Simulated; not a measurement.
# CuMo: from a guess to a relaxed structure

Aim: relax a trial structure of CuMo and see where it ends.

Method: DFT PBE, scalar-relativistic, plane waves, PAW.

1 further run of the same task is left out (it didn't finish).

## 1. Starting point

Symmetry: F-43m, No. 216, cubic system. Conventional cell: a = 5.225 Å, b = 5.225 Å, c = 5.225 Å, α = 90.00°, β = 90.00°, γ = 90.00°. Cu (site symmetry -43m) is surrounded by 4 Mo at 2.26 Å. Mo (site symmetry -43m) has 4 Cu at 2.26 Å as nearest neighbours.

Structure file:

```cif
data_structure
_symmetry_space_group_name_H-M 'P 1'
_symmetry_Int_Tables_number 1
_cell_length_a 3.6946
_cell_length_b 3.6946
_cell_length_c 3.6946
_cell_angle_alpha 60.000
_cell_angle_beta 60.000
_cell_angle_gamma 60.000
_cell_volume 35.66
loop_
_atom_site_label
_atom_site_type_symbol
_atom_site_fract_x
_atom_site_fract_y
_atom_site_fract_z
_atom_site_occupancy
Cu1 Cu 0.50000 0.50000 0.50000 1
Mo1 Mo 0.25000 0.25000 0.25000 1
```

A structure generator made this guess: species swapped into a database cell of ZnTe (F-43m, No. 216), with Cu on the Zn sites and Mo on the Te sites. Lengths come from tabulated atomic sizes and are only a guess.

## 2. A first look at the guess

Contents of input.yaml:

```yaml
crystal:
  lattice:
    - [0.0, 2.61251119, 2.61251119]
    - [2.61251119, 0.0, 2.61251119]
    - [2.61251119, 2.61251119, 0.0]
  atoms:
    - { symbol: Cu, position: [0.5, 0.5, 0.5] }
    - { symbol: Mo, position: [0.25, 0.25, 0.25] }
basis:
  ecutwfc: 420
kpoints:
  mp_grid: { grid: [6, 6, 6] }
hamiltonian:
  xc: pbe
scf:
  occupations: { method: gaussian, width: 0.1 }
  lower_state_search: "off"
output:
  forces: true
  stress: true
  eigenvalues: true
```

Started as:

```console
$ dft run input.yaml --threads 1 --pin off --max-ram 2560MiB --backend cpu --events-out ev --progress --plain --runs-dir out
```

What it wrote, shortened:

```text
[...]
SCF converged after 6 iterations
Free energy (F): -11577.060270 eV
[...]
E sigma→0 (E₀):  -11577.055950 eV
Entropy (-TS):   -0.008641 eV (-4.320 meV/atom)
Fermi energy:    13.814599 eV
[...]
--- Forces (eV/Å), atoms counted from 1 ---
  atom   1  Cu    -0.00000000    -0.00000000     0.00000000
  atom   2  Mo     0.00000000    -0.00000000    -0.00000000
[...]
--- Stress (GPa, compression-positive) ---
       14.921836      -0.000000      -0.000000
       -0.000000      14.921836       0.000000
       -0.000000       0.000000      14.921836
  P = ⅓ Tr σ = 14.9218 GPa (149.218 kbar)
--- Band table (eV; the first three rows and the last of 16) ---
  k-point 0: bands = ["-100.5169", "-57.8612", "-57.8612", "-57.8612", "-47.1169", "-21.2187", "-21.2187", "-21.2187", "7.1270", "8.9624", "8.9624", "9.2241", "9.2241", "9.2241", "12.6066", "12.6066", "12.6066", "14.8690", "14.8690", "24.2488", "25.6035"]
[...]
```

Wall time 1.1 s (1 thread of Arm Neoverse V2, shared host); peak memory 0.28 GiB.

From the probe: pressure 14.9 GPa, largest force 0.00 eV/Å, gap on this mesh none (metal). A guess like this is first relaxed loosely on the coarse mesh.

## 3. Coarse relaxation

Edit input.yaml of step 2 so:

```diff
@@ -21 +21,6 @@
   eigenvalues: true
+relax:
+  adjacent_minimum: "off"
+  f_tol: 0.04
+  max_steps: 70
+  cell: { stress_tol: 0.4 }
```

Started as:

```console
$ dft run input.yaml --threads 1 --pin off --max-ram 2560MiB --backend cpu --events-out ev --progress --plain --runs-dir out
```

What it wrote:

```text
Warning: RAYON_NUM_THREADS=1 ignored (pool sized by the plan → 1); use --threads N
Engine: dft, aarch64-unknown-linux-gnu
Pseudopotentials: kind: paw
Pseudopotential: Cu, paw, valence charge 19, recommended cutoff 420 eV (normal), Cu.paw
Pseudopotential: Mo, paw, valence charge 14, recommended cutoff 420 eV (normal), Mo.paw
Functional definition: PBE
  parameter kappa = 0.804
  parameter beta = 0.06672455060314922
  exchange = pbe_x(kappa = kappa, mu = beta*pi^2/3)
  correlation = pbe_c(beta = beta)
Crystal: 2 atoms, lattice volume = 35.662 Å³
Basis set: ecut = 420 eV, 725 PW (Γ), exchange–correlation on 50×50×50 points (8 copies of the dense FFT grid, shifted against one another)
Bands: 21, of which v1, the nominal top of the filled ones, is band 17 counted from 1 (16 counted from 0)
Symmetry: 24 space group operations
Space group: F-43m (ITA 216), of the structure as read, at distance tolerance 3.3e-5 Å
k-points: 16 of 216 (time reversal used)
Non-local potential: Cu, projectors of the file, l = 0: 3, l = 1: 2, l = 2: 3, l = 3: 1
Non-local potential: Mo, projectors of the file, l = 0: 3, l = 1: 2, l = 2: 2, l = 3: 1
PAW form: soft (Blöchl's): semilocal exchange-correlation on the pseudo side does not see the compensation charge
PAW one-centre angular grid: Cu, 590 points (default); XC on 64 Gauss nodes
PAW one-centre angular grid: Mo, 590 points (default); XC on 64 Gauss nodes
Initial density: superposition of atomic densities (neutral atoms: chi_scale 0, normalization atom), corrected by the library's trained network
Initial wavefunctions: pseudopotential atomic-orbital guess
Functional: x = pbe(κ = 0.804, μ = 0.2195149727645171), c = pbe(β = 0.06672455060314922)
SCF iter   1: F=—  HF=-11577.079278 eV  |F-HF|=—  |Δ(HF+E_count)|=         —  Δρ=2.31e-2  dr2=1.63e-1  ethr=1.77e-3  ⟨swp⟩=5.7  Hψ=1460  notcnv=0
preconditioner: auto → none  [insulator: Δε(μ)=0.148 eV  Ē_g=6.632 eV  σ=0.100 eV  W_gap=0.63  n_scr=14 (ndim 8)  ℏωp=25.6 eV  f_vac=0.000  D(μ)=1.55/eV (n_scr^D=14)  ε∞_Penn≈15.9]
SCF iter   2: F=—  HF=-11577.061846 eV  |F-HF|=—  |Δ(HF+E_count)|=   1.74e-2  Δρ=4.39e-3  dr2=9.22e-3  ethr=4.94e-4  ⟨swp⟩=2.0  Hψ=524  notcnv=0  defer=1
SCF iter   3: F=—  HF=-11577.060422 eV  |F-HF|=—  |Δ(HF+E_count)|=   1.42e-3  Δρ=2.59e-3  dr2=1.68e-3  ethr=2.80e-5  ⟨swp⟩=2.8  Hψ=469  notcnv=0  defer=1
SCF iter   4: F=—  HF=-11577.060264 eV  |F-HF|=—  |Δ(HF+E_count)|=   1.58e-4  Δρ=2.19e-4  dr2=6.44e-6  ethr=5.08e-6  ⟨swp⟩=2.0  Hψ=377  notcnv=0  defer=1
SCF iter   5: F=—  HF=-11577.060269 eV  |F-HF|=—  |Δ(HF+E_count)|=   4.89e-6  Δρ=5.62e-5  dr2=3.09e-7  ethr=1.95e-8  ⟨swp⟩=2.1  Hψ=576  notcnv=0  defer=1
SCF iter   6: F=-11577.060270 eV  HF=-11577.060270 eV  |F-HF|=6.36e-9  |Δ(HF+E_count)|=   7.69e-7  Δρ=4.37e-6  dr2=9.16e-9  ethr=3.03e-10  ⟨swp⟩=5.3  Hψ=1439  notcnv=0
SCF 1 converged in 6 iterations: F = -11577.060270 eV  dr2 = 9.16e-9
relax step   1: F+E_penalty+E_count = -11577.06027007 eV  Δ(F+E_penalty+E_count) = +0.000e0 eV  max|allowed force component| = 8.327e-17 eV/Å  Δτ_max = 0.0000 Å  P = +14.922 GPa  Ω = 35.662 Å³  (6 SCF iters, dr2 threshold 1.00e-7 eV, accepted)
Crystal: 2 atoms, lattice volume = 38.914 Å³
Basis set: ecut = 420 eV, 749 PW (Γ), exchange–correlation on 50×50×50 points (8 copies of the dense FFT grid, shifted against one another)
Initial density: handed on by an earlier stage of this run
Initial wavefunctions: those handed on with the density
iter 1 solved again at ethr=7.71e-4 eV; its pass at ethr=3.10e-3 eV (dr2=2.55e-1 eV) is discarded
SCF iter   1: F=—  HF=-11577.260171 eV  |F-HF|=—  |Δ(HF+E_count)|=         —  Δρ=2.94e-2  dr2=2.57e-1  ethr=7.71e-4  ⟨swp⟩=1.0  Hψ=1849  notcnv=0
preconditioner: auto → Kerker (q_TF=auto, 2.654 Å⁻¹)  [metal: Δε(μ)=0.083 eV  Ē_g=6.389 eV  σ=0.100 eV  W_gap=0.41  n_scr=14 (ndim 8)  ℏωp=24.5 eV  f_vac=0.000  D(μ)=2.43/eV (n_scr^D=26)]
SCF iter   2: F=—  HF=-11577.229609 eV  |F-HF|=—  |Δ(HF+E_count)|=   3.06e-2  Δρ=4.40e-3  dr2=8.93e-3  ethr=7.71e-4  ⟨swp⟩=2.0  Hψ=513  notcnv=0
preconditioner: auto → none  [insulator: Δε(μ)=0.133 eV  Ē_g=6.246 eV  σ=0.100 eV  W_gap=0.58  n_scr=14 (ndim 8)  ℏωp=24.5 eV  f_vac=0.000  D(μ)=1.97/eV (n_scr^D=14)  ε∞_Penn≈16.4]
SCF iter   3: F=—  HF=-11577.224907 eV  |F-HF|=—  |Δ(HF+E_count)|=   4.70e-3  Δρ=2.91e-3  dr2=2.92e-3  ethr=2.70e-5  ⟨swp⟩=2.1  Hψ=635  notcnv=0
SCF iter   4: F=—  HF=-11577.224847 eV  |F-HF|=—  |Δ(HF+E_count)|=   6.07e-5  Δρ=7.38e-4  dr2=7.71e-5  ethr=8.85e-6  ⟨swp⟩=2.0  Hψ=417  notcnv=0
SCF iter   5: F=—  HF=-11577.225027 eV  |F-HF|=—  |Δ(HF+E_count)|=   1.80e-4  Δρ=2.18e-4  dr2=1.56e-5  ethr=2.34e-7  ⟨swp⟩=2.0  Hψ=597  notcnv=0
SCF iter   6: F=—  HF=-11577.225025 eV  |F-HF|=—  |Δ(HF+E_count)|=   1.41e-6  Δρ=3.72e-5  dr2=5.64e-7  ethr=4.73e-8  ⟨swp⟩=2.4  Hψ=525  notcnv=0
SCF iter   7: F=-11577.225025 eV  HF=-11577.225025 eV  |F-HF|=1.76e-8  |Δ(HF+E_count)|=   7.74e-8  Δρ=6.63e-6  dr2=1.58e-8  ethr=6.06e-10  ⟨swp⟩=5.1  Hψ=1375  notcnv=0
SCF 2 converged in 7 iterations: F = -11577.225025 eV  dr2 = 1.58e-8
relax step   2: F+E_penalty+E_count = -11577.22502533 eV  Δ(F+E_penalty+E_count) = -1.648e-1 eV  max|allowed force component| = 4.163e-17 eV/Å  Δτ_max = 0.0000 Å  P = +2.357 GPa  Ω = 38.914 Å³  energy of the carried Pulay correction = -9.568e-4 eV  (7 SCF iters, dr2 threshold 2.00e-7 eV, accepted)
Crystal: 2 atoms, lattice volume = 39.591 Å³
iter 1 solved again at ethr=3.03e-5 eV; its pass at ethr=3.10e-3 eV (dr2=1.00e-2 eV) is discarded
SCF iter   1: F=—  HF=-11577.231878 eV  |F-HF|=—  |Δ(HF+E_count)|=         —  Δρ=5.81e-3  dr2=9.98e-3  ethr=3.03e-5  ⟨swp⟩=1.0  Hψ=1784  notcnv=0
preconditioner: auto → none  [insulator: Δε(μ)=0.127 eV  Ē_g=6.133 eV  σ=0.100 eV  W_gap=0.56  n_scr=14 (ndim 8)  ℏωp=24.3 eV  f_vac=0.000  D(μ)=2.06/eV (n_scr^D=14)  ε∞_Penn≈16.7]
SCF iter   2: F=—  HF=-11577.230642 eV  |F-HF|=—  |Δ(HF+E_count)|=   1.24e-3  Δρ=5.75e-4  dr2=1.11e-4  ethr=3.02e-5  ⟨swp⟩=2.0  Hψ=391  notcnv=0
SCF iter   3: F=—  HF=-11577.230564 eV  |F-HF|=—  |Δ(HF+E_count)|=   7.85e-5  Δρ=4.45e-4  dr2=6.56e-5  ethr=3.37e-7  ⟨swp⟩=2.0  Hψ=595  notcnv=0
SCF iter   4: F=—  HF=-11577.230559 eV  |F-HF|=—  |Δ(HF+E_count)|=   4.89e-6  Δρ=7.54e-5  dr2=5.83e-7  ethr=1.99e-7  ⟨swp⟩=2.3  Hψ=401  notcnv=0
iter 5 did not close the SCF: its close was put off for the readings that it lacked (scf_convergence_deferred on its scf_iter line)
SCF iter   5: F=-11577.230560 eV  HF=-11577.230560 eV  |F-HF|=4.13e-8  |Δ(HF+E_count)|=   1.54e-6  Δρ=1.28e-5  dr2=6.61e-8  ethr=1.77e-9  ⟨swp⟩=2.0  Hψ=600  notcnv=0
SCF iter   6: F=-11577.230560 eV  HF=-11577.230560 eV  |F-HF|=1.98e-10  |Δ(HF+E_count)|=   2.50e-9  Δρ=1.17e-6  dr2=3.95e-10  ethr=2.00e-10  ⟨swp⟩=2.9  Hψ=1185  notcnv=0
SCF 3 converged in 6 iterations: F = -11577.230560 eV  dr2 = 3.95e-10
relax step   3: F+E_penalty+E_count = -11577.23056015 eV  Δ(F+E_penalty+E_count) = -5.535e-3 eV  max|allowed force component| = 5.898e-17 eV/Å  Δτ_max = 0.0000 Å  P = +0.382 GPa  Ω = 39.591 Å³  energy of the carried Pulay correction = -1.146e-3 eV  (6 SCF iters, dr2 threshold 2.00e-7 eV, accepted)
Basis set: ecut = 420 eV, 749 PW (Γ), exchange–correlation on 54×54×54 points (8 copies of the dense FFT grid, shifted against one another)
Initial wavefunctions: pseudopotential atomic-orbital guess (no wavefunctions were taken with the density)
iter 1 solved again at ethr=2.17e-7 eV; its pass at ethr=3.10e-3 eV (dr2=7.15e-5 eV) is discarded
SCF iter   1: F=—  HF=-11577.228314 eV  |F-HF|=—  |Δ(HF+E_count)|=         —  Δρ=1.15e-3  dr2=1.42e-5  ethr=2.17e-7  ⟨swp⟩=3.0  Hψ=2375  notcnv=0
preconditioner: auto → none  [insulator: Δε(μ)=0.138 eV  Ē_g=6.100 eV  σ=0.100 eV  W_gap=0.59  n_scr=14 (ndim 8)  ℏωp=24.3 eV  f_vac=0.000  D(μ)=1.97/eV (n_scr^D=14)  ε∞_Penn≈16.9]
SCF iter   2: F=—  HF=-11577.231048 eV  |F-HF|=—  |Δ(HF+E_count)|=   2.73e-3  Δρ=5.89e-4  dr2=6.13e-6  ethr=4.29e-8  ⟨swp⟩=2.0  Hψ=470  notcnv=0
SCF iter   3: F=—  HF=-11577.231890 eV  |F-HF|=—  |Δ(HF+E_count)|=   8.42e-4  Δρ=1.23e-4  dr2=1.34e-6  ethr=1.86e-8  ⟨swp⟩=2.0  Hψ=471  notcnv=0
SCF iter   4: F=—  HF=-11577.231931 eV  |F-HF|=—  |Δ(HF+E_count)|=   4.13e-5  Δρ=1.53e-5  dr2=8.23e-9  ethr=4.07e-9  ⟨swp⟩=2.6  Hψ=569  notcnv=0
SCF iter   5: F=—  HF=-11577.231932 eV  |F-HF|=—  |Δ(HF+E_count)|=   4.94e-7  Δρ=5.10e-6  dr2=1.36e-9  ethr=2.50e-11  ⟨swp⟩=2.1  Hψ=526  notcnv=0
SCF iter   6: F=-11577.231932 eV  HF=-11577.231932 eV  |F-HF|=6.77e-10  |Δ(HF+E_count)|=   6.22e-8  Δρ=6.19e-7  dr2=4.06e-11  ethr=3.88e-12  ⟨swp⟩=4.0  Hψ=1042  notcnv=0
SCF 4 converged in 6 iterations: F = -11577.231932 eV  dr2 = 4.06e-11
relax step   4: F+E_penalty+E_count = -11577.23193175 eV  Δ(F+E_penalty+E_count) = -1.372e-3 eV  max|allowed force component| = 8.095e-17 eV/Å  Δτ_max = 0.0000 Å  P = +0.420 GPa  Ω = 39.591 Å³  stress off target by 4.20e-1 GPa  SCF on the basis re-selected at this cell (its energy is not comparable with the rows above)  (6 SCF iters)
basis re-selected at this cell: Δ(F+E_penalty+E_count) = -1.372e-3 eV, ΔP = +0.037 GPa vs the last step (what re-selecting the basis moved, of the pressure what is left beyond the Pulay correction that the steps carried, after the strain that the cell walked since its last selection, with what the two solves' SCF thresholds leave and, on support functions, any second-order correction that the steps lacked; it is no measure of the basis error at this ecutwfc). The dense FFT grid was sized anew with the basis: this SCF ran on 27×27×27 points, the steps before it on 25×25×25, so part of this shift can come from that change (see relax.cell in the input reference). This SCF's stress stands 4.20e-1 GPa from its target on what of the cell is left free (relax.cell.stress_tol is 4.00e-1 GPa) and its largest allowed force component is 8.10e-17 eV/Å (relax.f_tol is 4.00e-2 eV/Å): not within both, so this SCF does not close the relaxation
Crystal: 2 atoms, lattice volume = 39.742 Å³
iter 1 solved again at ethr=1.52e-6 eV; its pass at ethr=3.10e-3 eV (dr2=5.02e-4 eV) is discarded
SCF iter   1: F=—  HF=-11577.232160 eV  |F-HF|=—  |Δ(HF+E_count)|=         —  Δρ=1.28e-3  dr2=4.84e-4  ethr=1.52e-6  ⟨swp⟩=2.1  Hψ=1473  notcnv=0
preconditioner: auto → none  [insulator: Δε(μ)=0.135 eV  Ē_g=6.084 eV  σ=0.100 eV  W_gap=0.58  n_scr=14 (ndim 8)  ℏωp=24.3 eV  f_vac=0.000  D(μ)=2.01/eV (n_scr^D=14)  ε∞_Penn≈16.9]
SCF iter   2: F=—  HF=-11577.232099 eV  |F-HF|=—  |Δ(HF+E_count)|=   6.10e-5  Δρ=1.25e-4  dr2=5.90e-6  ethr=1.47e-6  ⟨swp⟩=2.1  Hψ=384  notcnv=0
SCF iter   3: F=—  HF=-11577.232095 eV  |F-HF|=—  |Δ(HF+E_count)|=   3.75e-6  Δρ=9.58e-5  dr2=3.11e-6  ethr=1.79e-8  ⟨swp⟩=2.0  Hψ=598  notcnv=0
iter 4 did not close the SCF: its close was put off for the readings that it lacked (scf_convergence_deferred on its scf_iter line)
SCF iter   4: F=-11577.232095 eV  HF=-11577.232095 eV  |F-HF|=6.65e-8  |Δ(HF+E_count)|=   2.15e-7  Δρ=1.66e-5  dr2=2.69e-8  ethr=9.43e-9  ⟨swp⟩=2.1  Hψ=381  notcnv=0
iter 5 did not close the SCF: its close was put off for the readings that it lacked (scf_convergence_deferred on its scf_iter line)
SCF iter   5: F=-11577.232095 eV  HF=-11577.232095 eV  |F-HF|=4.91e-9  |Δ(HF+E_count)|=   7.68e-8  Δρ=3.57e-6  dr2=5.43e-9  ethr=8.15e-11  ⟨swp⟩=2.0  Hψ=600  notcnv=0
SCF iter   6: F=-11577.232095 eV  HF=-11577.232095 eV  |F-HF|=9.09e-11  |Δ(HF+E_count)|=  9.31e-10  Δρ=4.87e-7  dr2=6.57e-11  ethr=1.65e-11  ⟨swp⟩=1.9  Hψ=936  notcnv=0
SCF 5 converged in 6 iterations: F = -11577.232095 eV  dr2 = 6.57e-11
relax step   5: F+E_penalty+E_count = -11577.23209503 eV  Δ(F+E_penalty+E_count) = -1.633e-4 eV  max|allowed force component| = 6.592e-17 eV/Å  Δτ_max = 0.0000 Å  P = +0.009 GPa  Ω = 39.742 Å³  energy of the carried Pulay correction = -3.826e-5 eV  (6 SCF iters, dr2 threshold 2.00e-7 eV, accepted)
iter 1 solved again at ethr=1.91e-7 eV; its pass at ethr=3.10e-3 eV (dr2=6.30e-5 eV) is discarded
SCF iter   1: F=—  HF=-11577.232128 eV  |F-HF|=—  |Δ(HF+E_count)|=         —  Δρ=5.19e-6  dr2=1.66e-9  ethr=1.91e-7  ⟨swp⟩=3.0  Hψ=2381  notcnv=0
eigensolver tolerance schedule: the retry pair's looser diagonalisation over-reported the residual by 37948.26 of it (diagonalisation noise at an unbounded share of the residual, at the tolerance the schedule requests for it); recorded, not acted on — ethr = c·dr2/N_el stays at c = 1.0e-1
preconditioner: auto → none  [insulator: Δε(μ)=0.137 eV  Ē_g=6.076 eV  σ=0.100 eV  W_gap=0.58  n_scr=14 (ndim 8)  ℏωp=24.3 eV  f_vac=0.000  D(μ)=1.99/eV (n_scr^D=14)  ε∞_Penn≈17.0]
SCF iter   2: F=—  HF=-11577.232126 eV  |F-HF|=—  |Δ(HF+E_count)|=   1.74e-6  Δρ=2.93e-6  dr2=5.01e-10  ethr=5.03e-12  ⟨swp⟩=3.0  Hψ=748  notcnv=0
iter 3 did not close the SCF: its close was put off for the readings that it lacked (scf_convergence_deferred on its scf_iter line)
SCF iter   3: F=-11577.232126 eV  HF=-11577.232126 eV  |F-HF|=3.64e-12  |Δ(HF+E_count)|=  3.55e-10  Δρ=9.76e-7  dr2=8.87e-11  ethr=1.52e-12  ⟨swp⟩=2.3  Hψ=557  notcnv=0
iter 4 did not close the SCF: its close was put off for the readings that it lacked (scf_convergence_deferred on its scf_iter line)
SCF iter   4: F=-11577.232126 eV  HF=-11577.232126 eV  |F-HF|=0.00e0  |Δ(HF+E_count)|=  6.37e-11  Δρ=1.49e-7  dr2=3.71e-12  ethr=1.00e-12  ⟨swp⟩=1.0  Hψ=336  notcnv=0
iter 5 did not close the SCF: its close was put off for the readings that it lacked (scf_convergence_deferred on its scf_iter line)
SCF iter   5: F=-11577.232126 eV  HF=-11577.232126 eV  |F-HF|=3.64e-12  |Δ(HF+E_count)|=    0.00e0  Δρ=3.76e-8  dr2=2.49e-13  ethr=1.00e-12  ⟨swp⟩=1.0  Hψ=336  notcnv=0
iter 6 did not close the SCF: its close was put off for the readings that it lacked (scf_convergence_deferred on its scf_iter line)
SCF iter   6: F=-11577.232126 eV  HF=-11577.232126 eV  |F-HF|=3.64e-12  |Δ(HF+E_count)|=    0.00e0  Δρ=9.82e-9  dr2=2.04e-14  ethr=1.00e-12  ⟨swp⟩=1.0  Hψ=336  notcnv=0
SCF iter   7: F=-11577.232126 eV  HF=-11577.232126 eV  |F-HF|=3.64e-12  |Δ(HF+E_count)|=    0.00e0  Δρ=1.90e-9  dr2=5.36e-16  ethr=1.00e-12  ⟨swp⟩=1.0  Hψ=736  notcnv=0
SCF 6 converged in 7 iterations: F = -11577.232126 eV  dr2 = 5.36e-16
relax step   6: F+E_penalty+E_count = -11577.23212638 eV  Δ(F+E_penalty+E_count) = -3.135e-5 eV  max|allowed force component| = 5.435e-17 eV/Å  Δτ_max = 0.0000 Å  P = +0.009 GPa  Ω = 39.742 Å³  stress off target by 9.00e-3 GPa  SCF on the basis re-selected at this cell (its energy is not comparable with the rows above)  (7 SCF iters)
basis re-selected at this cell: Δ(F+E_penalty+E_count) = -3.135e-5 eV, ΔP = -0.000 GPa vs the last step (what re-selecting the basis moved, of the pressure what is left beyond the Pulay correction that the steps carried, after the strain that the cell walked since its last selection, with what the two solves' SCF thresholds leave and, on support functions, any second-order correction that the steps lacked; it is no measure of the basis error at this ecutwfc). This SCF's stress stands 9.00e-3 GPa from its target on what of the cell is left free (relax.cell.stress_tol is 4.00e-1 GPa) and its largest allowed force component is 5.44e-17 eV/Å (relax.f_tol is 4.00e-2 eV/Å): within both
SCF converged after 7 iterations
Free energy (F): -11577.232126 eV
Harris-Foulkes:  -11577.232126 eV  (|F-HF|=3.64e-12)
Internal energy: -11577.222187 eV  (E = F + TS)
E sigma→0 (E₀):  -11577.227157 eV
Entropy (-TS):   -0.009939 eV (-4.970 meV/atom)
Fermi energy:    11.936850 eV
--- Per-component energies (eV) ---
  E_band       = -649.735940
  E_kinetic    = 737.072318
  E_local      = -6511.262150  (includes V_loc(G=0)·N_el)
  E_nonlocal   = 523.028976
  E_hartree    = 2759.908186
  E_xc         = -270.679911
  E_vxc        = -341.323077  (∫ρ·V_xc dr)
  E_paw        = -4854.097317  (= ΣΔE_a)
  E_vpaw       = -577.068695  (= ΣTr[D̂ρ^β])
  E_aug_tail   = 0.000317  (compensation charges beyond the density's cutoff)
  E_ewald      = -3961.192606
  E_smearing   = -0.009939  (= −TS)
  E_closure    = -0.000000  (closes the sum)
  Σ components = -11577.232126   (vs F -11577.232126, Δ=0.00e0)
--- Forces (eV/Å), atoms counted from 1 ---
  atom   1  Cu     0.00000000     0.00000000     0.00000000
  atom   2  Mo    -0.00000000    -0.00000000    -0.00000000
  max |Σ_I F_I| component: 3.35e-17 eV/Å
--- Stress (GPa, compression-positive) ---
        0.008998      -0.000000      -0.000000
       -0.000000       0.008998      -0.000000
       -0.000000      -0.000000       0.008998
  P = ⅓ Tr σ = 0.0090 GPa (0.090 kbar)
--- Band table (eV; the first three rows and the last of 16) ---
  k-point 0: bands = ["-102.0137", "-59.3539", "-59.3539", "-59.3539", "-49.0643", "-23.1377", "-23.1377", "-23.1377", "5.7173", "7.5905", "7.5905", "7.7568", "7.7568", "7.7568", "10.8731", "10.8731", "10.8731", "12.8091", "12.8091", "21.8010", "23.2006"]
  k-point 1: bands = ["-102.0137", "-59.3543", "-59.3540", "-59.3540", "-49.0628", "-23.1509", "-23.1393", "-23.1393", "6.1825", "7.5100", "7.5100", "7.7484", "7.8591", "7.8591", "10.6152", "11.0126", "11.0126", "12.7434", "12.7434", "20.1686", "22.1965"]
  k-point 2: bands = ["-102.0137", "-59.3550", "-59.3540", "-59.3540", "-49.0598", "-23.1770", "-23.1425", "-23.1425", "7.2216", "7.5316", "7.5316", "7.8084", "7.8586", "7.8586", "10.3489", "11.2258", "11.2258", "12.8103", "12.8103", "16.4187", "21.3135"]
  k-point 15: bands = ["-102.0137", "-59.3556", "-59.3543", "-59.3542", "-49.0564", "-23.1822", "-23.1628", "-23.1542", "7.2633", "7.2661", "7.7855", "7.8610", "8.0539", "9.1141", "10.0079", "11.7801", "12.1525", "13.2009", "14.1137", "14.6033", "15.6504"]
--- Relaxed structure (4 steps of the walk, 4 accepted, 2 SCFs on fresh bases) ---
  F+E_penalty+E_count = -11577.23212638 eV   max|allowed force component| = 5.435e-17 eV/Å   (the final SCF, on the basis selected at the relaxed cell)
  cell:  # Å, volume = 39.7421 Å³
    - [1.9341178958018654e-33, 2.70857040139185, 2.70857040139185]
    - [2.70857040139185, 3.310930064561683e-33, 2.70857040139185]
    - [2.70857040139185, 2.70857040139185, 1.068966382401771e-33]
  atoms:
    - { symbol: Cu, position: [0.5, 0.5, 0.5] }
    - { symbol: Mo, position: [0.25, 0.25, 0.25] }
```

It took 7.8 s on 1 thread of Arm Neoverse V2, shared host; peak memory 0.31 GiB.

The steps of the relaxation:

| step | energy from step 1 (eV/cell) | largest force component (eV/Å) | pressure (GPa) | volume (Å³) |
| --- | --- | --- | --- | --- |
| 1 | 0.0000 | 0.0000 | 14.92 | 35.66 |
| 2 | -0.1648 | 0.0000 | 2.36 | 38.91 |
| 3 | -0.1703 | 0.0000 | 0.38 | 39.59 |
| 4 | -0.1717 | 0.0000 | 0.42 | 39.59 |
| 5 | -0.1718 | 0.0000 | 0.01 | 39.74 |
| 6 | -0.1719 | 0.0000 | 0.01 | 39.74 |

Step 1 is the start. Steps 4, 6 each repeat the geometry before them on a plane-wave basis chosen anew, so the energy can jump there without any move.

Lengths and angles in the start's conventional setting:

|  | before | after | change |
| --- | --- | --- | --- |
| a (Å) | 5.225 | 5.417 | +3.7 % |
| b (Å) | 5.225 | 5.417 | +3.7 % |
| c (Å) | 5.225 | 5.417 | +3.7 % |
| volume (Å³/atom) | 17.83 | 19.87 | +11.4 % |
| shortest distance (Å) | 2.263 | 2.346 | +3.7 % |
| space group (0.01 Å) | F-43m | F-43m | same |

Forces and stress were held to the start's 24 operations: a distortion of lower symmetry was not tested.

(Part 1 of 2 ends here.)
